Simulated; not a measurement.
# TiSi3N4: what a guessed cell relaxes into, part 2 of 2

Aim: relax a trial structure of TiSi3N4 and see where it ends.

DFT PBE, scalar-relativistic, plane waves, PAW. Earlier steps stand in the parts before.

## (4) Final relaxation

The end of the coarse run is made exact in the group found at a tolerance of 0.06 Å and reduced to its primitive cell.

File input.yaml:

```yaml
crystal:
  lattice:
    - [4.2333966801, 0.0, 0.0]
    - [0.0, 4.2333966801, 0.0]
    - [0.0, 0.0, 4.2333966801]
  atoms:
    - { symbol: Ti, position: [0.5, 0.5, 0.5], spin: 0.65 }
    - { symbol: Si, position: [0.5, 0.0, 0.0] }
    - { symbol: Si, position: [0.0, 0.0, 0.5] }
    - { symbol: Si, position: [0.0, 0.5, 0.0] }
    - { symbol: "N", position: [0.0, 0.5, 0.5] }
    - { symbol: "N", position: [0.5, 0.5, 0.0] }
    - { symbol: "N", position: [0.0, 0.0, 0.0] }
    - { symbol: "N", position: [0.5, 0.0, 0.5] }
basis:
  ecutwfc: 420
kpoints:
  mp_grid: { grid: [10, 10, 10] }
hamiltonian:
  xc: pbe
scf:
  occupations: { method: gaussian, width: 0.1 }
output:
  forces: true
  stress: true
  eigenvalues: true
  populations: true
magnetization:
  spin_polarized: true
relax:
  adjacent_minimum: "off"
  f_tol: 0.01
  max_steps: 80
  cell: { stress_tol: 0.05 }
```

Started as:

```console
> dft run input.yaml --threads 1 --pin off --max-ram 2560MiB --backend cpu --events-out ev --progress --plain --runs-dir out
```

Output:

```text
Warning: RAYON_NUM_THREADS=1 ignored (pool sized by the plan → 1); use --threads N
Engine: dft, aarch64-unknown-linux-gnu
Pseudopotentials: kind: paw
Pseudopotential: Ti, paw, valence charge 12, recommended cutoff 420 eV (normal), Ti.paw
Pseudopotential: Si, paw, valence charge 4, recommended cutoff 420 eV (normal), Si.paw
Pseudopotential: N, paw, valence charge 5, recommended cutoff 420 eV (normal), N.paw
Functional definition: PBE
  parameter kappa = 0.804
  parameter beta = 0.06672455060314922
  exchange = pbe_x(kappa = kappa, mu = beta*pi^2/3)
  correlation = pbe_c(beta = beta)
Crystal: 8 atoms, lattice volume = 75.869 Å³
Basis set: ecut = 420 eV, 1503 PW (Γ), exchange–correlation on 60×60×60 points (8 copies of the dense FFT grid, shifted against one another)
Bands: 31, of which v1, the nominal top of the filled ones, is band 22 counted from 1 (21 counted from 0)
Symmetry: 48 space group operations
Space group: Pm-3m (ITA 221), of the structure as read, at distance tolerance 4.2e-5 Å
Magnetic group: BNS 221.92 (UNI 1594), of the structure as read, at distance tolerance 4.2e-5 Å
k-points: 56 of 1000
Non-local potential: Ti, projectors of the file, l = 0: 3, l = 1: 2, l = 2: 3, l = 3: 1
Non-local potential: Si, projectors of the file, l = 0: 2, l = 1: 2, l = 2: 2
Non-local potential: N, projectors of the file, l = 0: 2, l = 1: 2, l = 2: 1
PAW form: soft (Blöchl's): semilocal exchange-correlation on the pseudo side does not see the compensation charge
PAW one-centre angular grid: Ti, 590 points (default); XC on 64 Gauss nodes
PAW one-centre angular grid: Si, 110 points (default); XC on 64 Gauss nodes
PAW one-centre angular grid: N, 110 points (default); XC on 64 Gauss nodes
Initial density: superposition of atomic densities (chi_scale 0.1, normalization cell, long waves kept (reshape's long-wave potential 0.01 eV rms))
Starting moments: Σ|m| = 0.65 μB on 1 of 8 sites
Initial wavefunctions: pseudopotential atomic-orbital guess
Functional: x = pbe(κ = 0.804, μ = 0.2195149727645171), c = pbe(β = 0.06672455060314922)
SCF iter   1: F=—  HF=-5944.934434 eV  |F-HF|=—  |Δ(HF+E_count)|=         —  Δρ=4.78e-2 (↑4.64e-2 ↓4.78e-2)  dr2=1.16e1  dr2_m=9.63e-3  M=0.596 μB ∫|m|=0.614 μB  β_m=0.30  ethr=3.10e-3  ⟨swp⟩=6.4  Hψ=16237  notcnv=0
Mixer restart at iter 1: flushing history
preconditioner: auto → Kerker (q_TF=auto, 2.491 Å⁻¹)  [metal: Δε(μ)=0.026 eV  Ē_g=11.442 eV  σ=0.100 eV  W_gap=0.15  n_scr=18 (ndim 8)  ℏωp=25.6 eV  f_vac=0.000  D(μ)=4.41/eV (n_scr^D=32)]
spin=Collinear: Kerker preconditioning applied to the charge; magnetization (m = ρ↑ − ρ↓) channel mixes plain (no charge-response kernel on spin).
SCF iter   2: F=—  HF=-5944.150777 eV  |F-HF|=—  |Δ(HF+E_count)|=   7.84e-1  Δρ=3.05e-2 (↑2.82e-2 ↓3.05e-2)  dr2=5.19e0  dr2_m=6.36e-3  M=0.617 μB ∫|m|=0.630 μB  β_m=0.53  ethr=3.10e-3  ⟨swp⟩=2.7  Hψ=6802  notcnv=0  defer=344
SCF iter   3: F=—  HF=-5943.432068 eV  |F-HF|=—  |Δ(HF+E_count)|=   7.19e-1  Δρ=1.00e-2 (↑1.00e-2 ↓1.00e-2)  dr2=4.62e-1  dr2_m=4.30e-3  M=0.587 μB ∫|m|=0.599 μB  β_m=0.69  ethr=3.10e-3  ⟨swp⟩=3.2  Hψ=6878  notcnv=0  defer=347
SCF iter   4: F=—  HF=-5943.313040 eV  |F-HF|=—  |Δ(HF+E_count)|=   1.19e-1  Δρ=5.45e-3 (↑5.45e-3 ↓3.42e-3)  dr2=4.68e-2  dr2_m=1.69e-3  M=0.528 μB ∫|m|=0.537 μB  β_m=0.83  ethr=1.05e-3  ⟨swp⟩=3.7  Hψ=7621  notcnv=0  defer=256
SCF iter   5: F=—  HF=-5943.370375 eV  |F-HF|=—  |Δ(HF+E_count)|=         —  Δρ=4.71e-3 (↑4.71e-3 ↓3.29e-3)  dr2=1.83e-2  dr2_m=7.57e-3  M=0.380 μB ∫|m|=0.387 μB  β_m=0.83  ethr=1.06e-4  ⟨swp⟩=2.1  Hψ=6652  notcnv=0  defer=256
Mixer restart at iter 5: flushing history
SCF iter   6: F=—  HF=-5943.368752 eV  |F-HF|=—  |Δ(HF+E_count)|=   1.62e-3  Δρ=2.49e-3 (↑2.49e-3 ↓2.49e-3)  dr2=7.24e-3  dr2_m=2.45e-3  M=0.317 μB ∫|m|=0.321 μB  β_m=0.87  ethr=4.15e-5  ⟨swp⟩=2.0  Hψ=5804  notcnv=0  defer=253
SCF iter   7: F=—  HF=-5943.368363 eV  |F-HF|=—  |Δ(HF+E_count)|=   3.89e-4  Δρ=1.80e-3 (↑1.57e-3 ↓1.80e-3)  dr2=3.57e-3  dr2_m=1.29e-3  M=0.267 μB ∫|m|=0.271 μB  β_m=0.92  ethr=1.65e-5  ⟨swp⟩=2.0  Hψ=5510  notcnv=0  defer=253
SCF iter   8: F=—  HF=-5943.368334 eV  |F-HF|=—  |Δ(HF+E_count)|=   2.98e-5  Δρ=8.92e-4 (↑8.92e-4 ↓8.35e-4)  dr2=1.62e-4  dr2_m=4.78e-4  M=0.191 μB ∫|m|=0.194 μB  β_m=0.96  ethr=8.10e-6  ⟨swp⟩=2.4  Hψ=5671  notcnv=0  defer=247
SCF iter   9: F=—  HF=-5943.368492 eV  |F-HF|=—  |Δ(HF+E_count)|=   1.58e-4  Δρ=5.66e-4 (↑5.66e-4 ↓3.57e-4)  dr2=1.38e-4  dr2_m=1.23e-4  M=0.115 μB ∫|m|=0.116 μB  β_m=0.98  ethr=3.68e-7  ⟨swp⟩=2.3  Hψ=6063  notcnv=0  defer=247
SCF iter  10: F=—  HF=-5943.368717 eV  |F-HF|=—  |Δ(HF+E_count)|=   2.25e-4  Δρ=3.63e-4 (↑3.63e-4 ↓1.93e-4)  dr2=1.48e-4  dr2_m=4.30e-5  M=0.070 μB ∫|m|=0.070 μB  β_m=0.99  ethr=3.15e-7  ⟨swp⟩=2.1  Hψ=6012  notcnv=0  defer=247
SCF iter  11: F=—  HF=-5943.368727 eV  |F-HF|=—  |Δ(HF+E_count)|=   1.00e-5  Δρ=1.91e-4 (↑1.91e-4 ↓1.63e-4)  dr2=1.75e-5  dr2_m=1.97e-5  M=0.048 μB ∫|m|=0.048 μB  β_m=0.55  ethr=3.15e-7  ⟨swp⟩=2.4  Hψ=5615  notcnv=0  defer=246
SCF iter  12: F=—  HF=-5943.368527 eV  |F-HF|=—  |Δ(HF+E_count)|=   2.00e-4  Δρ=8.95e-5 (↑4.07e-5 ↓8.95e-5)  dr2=1.26e-5  dr2_m=8.53e-7  M=0.010 μB ∫|m|=0.010 μB  β_m=0.80  ethr=3.97e-8  ⟨swp⟩=2.4  Hψ=6072  notcnv=0  defer=247
SCF iter  13: F=—  HF=-5943.368528 eV  |F-HF|=—  |Δ(HF+E_count)|=   1.88e-7  Δρ=5.58e-5 (↑5.40e-5 ↓5.58e-5)  dr2=1.38e-7  dr2_m=2.05e-6  M=-0.018 μB ∫|m|=0.018 μB  β_m=0.90  ethr=2.86e-8  ⟨swp⟩=2.2  Hψ=6050  notcnv=0  defer=247
SCF iter  14: F=—  HF=-5943.368530 eV  |F-HF|=—  |Δ(HF+E_count)|=   2.87e-6  Δρ=1.95e-5 (↑1.76e-5 ↓1.95e-5)  dr2=1.19e-8  dr2_m=2.34e-7  M=-0.006 μB ∫|m|=0.006 μB  β_m=0.95  ethr=3.14e-10  ⟨swp⟩=3.2  Hψ=7418  notcnv=0  defer=247
SCF iter  15: F=—  HF=-5943.368531 eV  |F-HF|=—  |Δ(HF+E_count)|=   2.97e-7  Δρ=1.31e-6 (↑6.82e-7 ↓1.31e-6)  dr2=4.31e-9  dr2_m=1.42e-10  M=0.000 μB ∫|m|=0.000 μB  β_m=0.97  ethr=2.69e-11  ⟨swp⟩=3.2  Hψ=8330  notcnv=0  defer=247
SCF iter  16: F=-5943.368531 eV  HF=-5943.368531 eV  |F-HF|=4.26e-9  |Δ(HF+E_count)|=   2.19e-9  Δρ=8.88e-7 (↑8.32e-7 ↓8.88e-7)  dr2=4.66e-9  dr2_m=1.59e-12  M=0.000 μB ∫|m|=0.000 μB  ethr=9.80e-12  ⟨swp⟩=8.2  Hψ=14523  notcnv=0
WARN: the starting moments were not kept: the SCF closed with an absolute magnetisation of 1.4e-5 μB, where they sum to 0.65 μB in size (1 site). That is at most 0.1 of that sum. Measured as dr2_m measures the in/out step, that magnetisation stands 5.7e-11 eV from none, at or under the dr2_threshold of 1.0e-7 eV: it is no larger than a step whose dr2_m would equal this threshold. The system may hold no moment; this SCF shows only that its start led to no more than that. To try another start: raise the starting moments (crystal.atoms[].spin, magnetization.per_species, magnetization.initial_magnetization, or on a non-collinear deck that types none of these the spinor_matrix: blocks that start its atoms; where the total moment is fixed, keep their sum and leave initial_magnetization as it is; typed ones take the place of any that the run laid by itself, positive ones on a crystal's lanthanoids without a Hubbard term where scf.initial_density.shell_occupations: [] is typed) or, if the notice of its spin-set hold's release reads "site moments contracting" or "site moments show no strong build", lengthen the hold (scf.mixing.spin_hold: { on: { confirm: 4 } }). Each may lead to a state that holds a moment. A second SCF, from the converged charge density, with the starting moments and any scf.initial_density.shell_occupations laid on it anew, would have followed, and was not run: the deck does not ask for one (magnetization.retry_lost_moments is false, the default). To let it run, set magnetization.retry_lost_moments: true and run the deck again, where that key's refused combinations let it; where memory then withholds it, that run's warning says so.
SCF 1 converged in 16 iterations: F = -5943.368531 eV  dr2 = 4.66e-9
relax step   1: F+E_penalty+E_count = -5943.36853069 eV  Δ(F+E_penalty+E_count) = +0.000e0 eV  max|allowed force component| = 1.458e-29 eV/Å  Δτ_max = 0.0000 Å  P = -0.781 GPa  Ω = 75.869 Å³  (16 SCF iters, dr2 threshold 1.00e-7 eV, accepted)
[... 23 lines left out ...]
relax step   2: F+E_penalty+E_count = -5943.36961893 eV  Δ(F+E_penalty+E_count) = -1.088e-3 eV  max|allowed force component| = 5.111e-30 eV/Å  Δτ_max = 0.0000 Å  P = -0.384 GPa  Ω = 75.702 Å³  energy of the carried Pulay correction = +4.796e-4 eV  (10 SCF iters, dr2 threshold 8.00e-7 eV, accepted)
[... 19 lines left out ...]
relax step   3: F+E_penalty+E_count = -5943.37027337 eV  Δ(F+E_penalty+E_count) = -6.544e-4 eV  max|allowed force component| = 1.291e-29 eV/Å  Δτ_max = 0.0000 Å  P = +0.004 GPa  Ω = 75.541 Å³  energy of the carried Pulay correction = +9.426e-4 eV  (11 SCF iters, dr2 threshold 3.68e-7 eV, accepted)
[... 14 lines left out ...]
relax step   4: F+E_penalty+E_count = -5943.36933220 eV  Δ(F+E_penalty+E_count) = +9.412e-4 eV  max|allowed force component| = 3.961e-30 eV/Å  Δτ_max = 0.0000 Å  P = -0.017 GPa  Ω = 75.541 Å³  stress off target by 1.66e-2 GPa  SCF on the basis re-selected at this cell (its energy is not comparable with the rows above)  (8 SCF iters)
basis re-selected at this cell: Δ(F+E_penalty+E_count) = +9.412e-4 eV, ΔP = -0.020 GPa vs the last step (what re-selecting the basis moved, of the pressure what is left beyond the Pulay correction that the steps carried, after the strain that the cell walked since its last selection, with what the two solves' SCF thresholds leave and, on support functions, any second-order correction that the steps lacked; it is no measure of the basis error at this ecutwfc). This SCF's stress stands 1.66e-2 GPa from its target on what of the cell is left free (relax.cell.stress_tol is 5.00e-2 GPa) and its largest allowed force component is 3.96e-30 eV/Å (relax.f_tol is 1.00e-2 eV/Å): within both
SCF converged after 8 iterations
Magnetization: -0.0000 μB (22.0000 up, 22.0000 down)
Absolute magnetization: 0.0000 μB (∫|ρ↑−ρ↓|, with the PAW one-centre terms)
Spin contamination: 0.0000 ħ² per cell (⟨S²⟩ above its minimum at these occupations)
Per-site moments (μB) at R_I (Å): [(-1.5571626973785616e-7, 0.8718747492311113), (-6.250831413379033e-9, 0.8718747492311113), (-6.2508314591230305e-9, 0.8718747492311113), (-6.250831330925204e-9, 0.8718747492311113), (-3.6997914853757125e-9, 0.8718747492311113), (-3.699791538430336e-9, 0.8718747492311113), (-4.171691052345278e-9, 0.8718747492311113), (-3.6997915563350928e-9, 0.8718747492311113)]
Free energy (F): -5943.369332 eV
Harris-Foulkes:  -5943.369332 eV  (|F-HF|=5.64e-11)
Internal energy: -5943.346105 eV  (E = F + TS)
E sigma→0 (E₀):  -5943.357719 eV
Entropy (-TS):   -0.023227 eV (-2.903 meV/atom)
Fermi energy:    14.601477 eV
--- Per-component energies (eV) ---
  E_band       = 12.577690
  E_kinetic    = 924.776869
  E_local      = -1644.118125  (includes V_loc(G=0)·N_el)
  E_nonlocal   = 264.510121
  E_hartree    = 647.218028
  E_xc         = -509.903977
  E_vxc        = -576.723443  (∫ρ·V_xc dr)
  E_paw        = -3090.688113  (= ΣΔE_a)
  E_vpaw       = -250.304509  (= ΣTr[D̂ρ^β])
  E_aug_tail   = 0.000448  (compensation charges beyond the density's cutoff)
  E_ewald      = -2535.141357
  E_smearing   = -0.023227  (= −TS)
  E_closure    = 0.000000  (closes the sum)
  Σ components = -5943.369332   (vs F -5943.369332, Δ=0.00e0)
--- Forces (eV/Å), atoms counted from 1 ---
  atom   1  Ti    -0.00000000     0.00000000    -0.00000000
  atom   2  Si    -0.00000000     0.00000000    -0.00000000
  atom   3  Si     0.00000000     0.00000000     0.00000000
  atom   4  Si     0.00000000     0.00000000     0.00000000
  atom   5  N      0.00000000     0.00000000     0.00000000
  atom   6  N     -0.00000000    -0.00000000     0.00000000
  atom   7  N      0.00000000     0.00000000     0.00000000
  atom   8  N      0.00000000     0.00000000     0.00000000
  max |Σ_I F_I| component: 1.97e-30 eV/Å
--- Stress (GPa, compression-positive) ---
       -0.016579       0.000000       0.000000
        0.000000      -0.016579      -0.000000
        0.000000      -0.000000      -0.016579
  P = ⅓ Tr σ = -0.0166 GPa (-0.166 kbar)
--- Band table (eV; the first three rows and the last of 112) ---
  k-point 0 ↑: bands = ["-42.9754", "-19.3408", "-19.3408", "-19.3408", "-5.4722", "-1.9373", "-1.9373", "-1.6151", "4.4716", "4.4716", "4.4716", "8.0254", "8.0254", "8.0254", "9.2269", "9.2269", "9.2269", "10.2843", "10.2843", "11.5226", "11.5226", "11.5226", "12.2882", "13.4884", "13.4884", "13.4884", "16.6471", "16.6471", "18.9655", "18.9655", "18.9655"]
[... 3 lines left out ...]
--- Relaxed structure (3 steps of the walk, 3 accepted, 1 SCFs on fresh bases) ---
  F+E_penalty+E_count = -5943.36933220 eV   max|allowed force component| = 3.961e-30 eV/Å   (the final SCF, on the basis selected at the relaxed cell)
  cell:  # Å, volume = 75.5406 Å³
    - [4.22727151142357, 7.0617431294198645e-34, -1.925929944387236e-34]
    - [7.0617431294198645e-34, 4.22727151142357, 0.0]
    - [-1.925929944387236e-34, 0.0, 4.22727151142357]
  atoms:
    - { symbol: Ti, position: [0.5, 0.5, 0.5] }
    - { symbol: Si, position: [0.5, 2.3428547648710177e-38, 9.140855308515309e-49] }
    - { symbol: Si, position: [2.198234101179556e-38, 1.214813579710337e-39, 0.5] }
    - { symbol: Si, position: [2.9386919030276227e-38, 0.5, 2.7767167584089167e-39] }
    - { symbol: N, position: [-2.984970517569906e-38, 0.5, 0.5] }
    - { symbol: N, position: [0.5, 0.5, -4.627861265020667e-39] }
    - { symbol: N, position: [1.6197514443492056e-39, 1.602396962786225e-38, -9.255722511507933e-40] }
    - { symbol: N, position: [0.5, 4.917102592722184e-39, 0.5] }
--- Löwdin populations: 8 sites ---
  site symbol       q [e]    m [muB]
     0     Ti     11.1444    -0.0000
     1     Si      3.0986    -0.0000
     2     Si      3.0986    -0.0000
     3     Si      3.0986    -0.0000
     4      N      5.7801    -0.0000
     5      N      5.7801    -0.0000
     6      N      5.7433    -0.0000
     7      N      5.7801    -0.0000
  spilling = 0.010823 (of n_electrons = 44.000000)
```

Wall time 1.7 min (1 thread of Arm Neoverse V2, shared host); peak memory 0.5 GiB.

Relaxation path:

```csv
step,energy from step 1 (eV/cell),largest force component (eV/Å),pressure (GPa),volume (Å³)
1,0.0000,0.0000,-0.78,75.87
2,-0.0011,0.0000,-0.38,75.70
3,-0.0017,0.0000,0.00,75.54
4,-0.0008,0.0000,-0.02,75.54
```

Step 1 is the start. Step 4 repeats the geometry before it on a plane-wave basis chosen anew for that cell, so its energy need not be comparable with the rows above.

|  | before | after | change |
| --- | --- | --- | --- |
| a (Å) | 4.233 | 4.227 | -0.1 % |
| b (Å) | 4.233 | 4.227 | -0.1 % |
| c (Å) | 4.233 | 4.227 | -0.1 % |
| volume (Å³/atom) | 9.48 | 9.44 | -0.4 % |
| shortest distance (Å) | 2.117 | 2.114 | -0.1 % |
| space group (0.01 Å) | Pm-3m | Pm-3m | same |

Forces and stress were held to the start's 48 operations: a distortion of lower symmetry was not tested.

Per atom:

| atom | Löwdin electrons |
| --- | --- |
| Ti1 | 11.14 |
| Si2 | 3.10 |
| Si3 | 3.10 |
| Si4 | 3.10 |
| N5 | 5.78 |
| N6 | 5.78 |
| N7 | 5.74 |
| N8 | 5.78 |

The Löwdin counts miss 0.48 of the 44 electrons, which the atomic orbitals do not span, so they are no charges.

## (5) Changed: ecutrho_ratio 8

input.yaml: that of step 4 with these lines changed.

```diff
@@ -16,2 +16,3 @@
   ecutwfc: 420
+  ecutrho_ratio: 8
 kpoints:
@@ -24,5 +25,4 @@
   forces: true
+  eigenvalues: true
   stress: true
-  eigenvalues: true
-  populations: true
 magnetization:
```

Started as:

```console
> dft run input.yaml --threads 1 --pin off --max-ram 2560MiB --backend cpu --events-out ev --progress --plain --runs-dir out
```

Output, shortened:

```text
Warning: RAYON_NUM_THREADS=1 ignored (pool sized by the plan → 1); use --threads N
[...]
[... 5 set-up lines as earlier in the session ...]
[...]
Crystal: 8 atoms, lattice volume = 75.869 Å³
Basis set: ecut = 420 eV, 1503 PW (Γ), exchange–correlation on 90×90×90 points (8 copies of the dense FFT grid, shifted against one another)
[...]
WARN: the starting moments were not kept: the SCF closed with an absolute magnetisation of 8.9e-6 μB, where they sum to 0.65 μB in size (1 site). That is at most 0.1 of that sum. Measured as dr2_m measures the in/out step, that magnetisation stands 2.3e-11 eV from none, at or under the [...]
    - [-3.209883240645393e-35, 4.227270590741984, 0.0]
    - [-3.209883240645393e-35, 0.0, 4.227270590741984]
  atoms:
    - { symbol: Ti, position: [0.5, 0.5, 0.5] }
    - { symbol: Si, position: [0.5, 1.602396961514345e-38, 1.7455158130434607e-47] }
    - { symbol: Si, position: [2.383348532553489e-38, -6.189764449110865e-39, 0.5] }
    - { symbol: Si, position: [3.123806335672255e-38, 0.5, 2.77671676762161e-39] }
    - { symbol: N, position: [-2.799856063762323e-38, 0.5, 0.5] }
    - { symbol: N, position: [0.5, 0.5, -4.627861267876516e-39] }
    - { symbol: N, position: [3.470895879198797e-39, 8.619391562405782e-39, -9.25572283745408e-40] }
    - { symbol: N, position: [0.5, -2.4874754520502456e-39, 0.5] }
```

Run time: 1.7 min. Hardware: 1 thread of Arm Neoverse V2, shared host; peak memory 0.59 GiB.

| run | ending | energy change | pressure (GPa) | gap (eV) | force (eV/Å) | cycles | time |
| --- | --- | --- | --- | --- | --- | --- | --- |
| step 4 | converged | 0 | 0.0 | 0.00 | 0.00 | - | 1.7 min |
| variant | converged | 0.0 meV/atom | 0.0 | 0.00 | 0.00 | - | 1.7 min |

Changing the numerical grids hardly moves the energy: 0.0 meV/atom.

## (6) What came out

This closing draws on all 2 parts. Changes of volume or cell count from the first structure of part 1.

| quantity | value |
| --- | --- |
| symmetry at the end (tolerance 0.05 Å) | space group Pm-3m (No. 221) |
| conventional cell | a = 4.227 Å, b = 4.227 Å, c = 4.227 Å, α = 90.00°, β = 90.00°, γ = 90.00° |
| volume | 9.44 Å³/atom |
| energy over the elements (uncorrected; H, N, O, F and Cl as molecules) | -0.03 eV/atom |
| gap on the mesh | none (metal) |

In words: The space group Pm-3m (No. 221) is kept, and the volume per atom shrinks by 25.2 % from the first guess. The formation energy of this structure is too near zero to say whether it is bound against the elements. No finished test with a distortion of lower symmetry is shown, so the end may be a saddle point. Other magnetic orders were not searched.
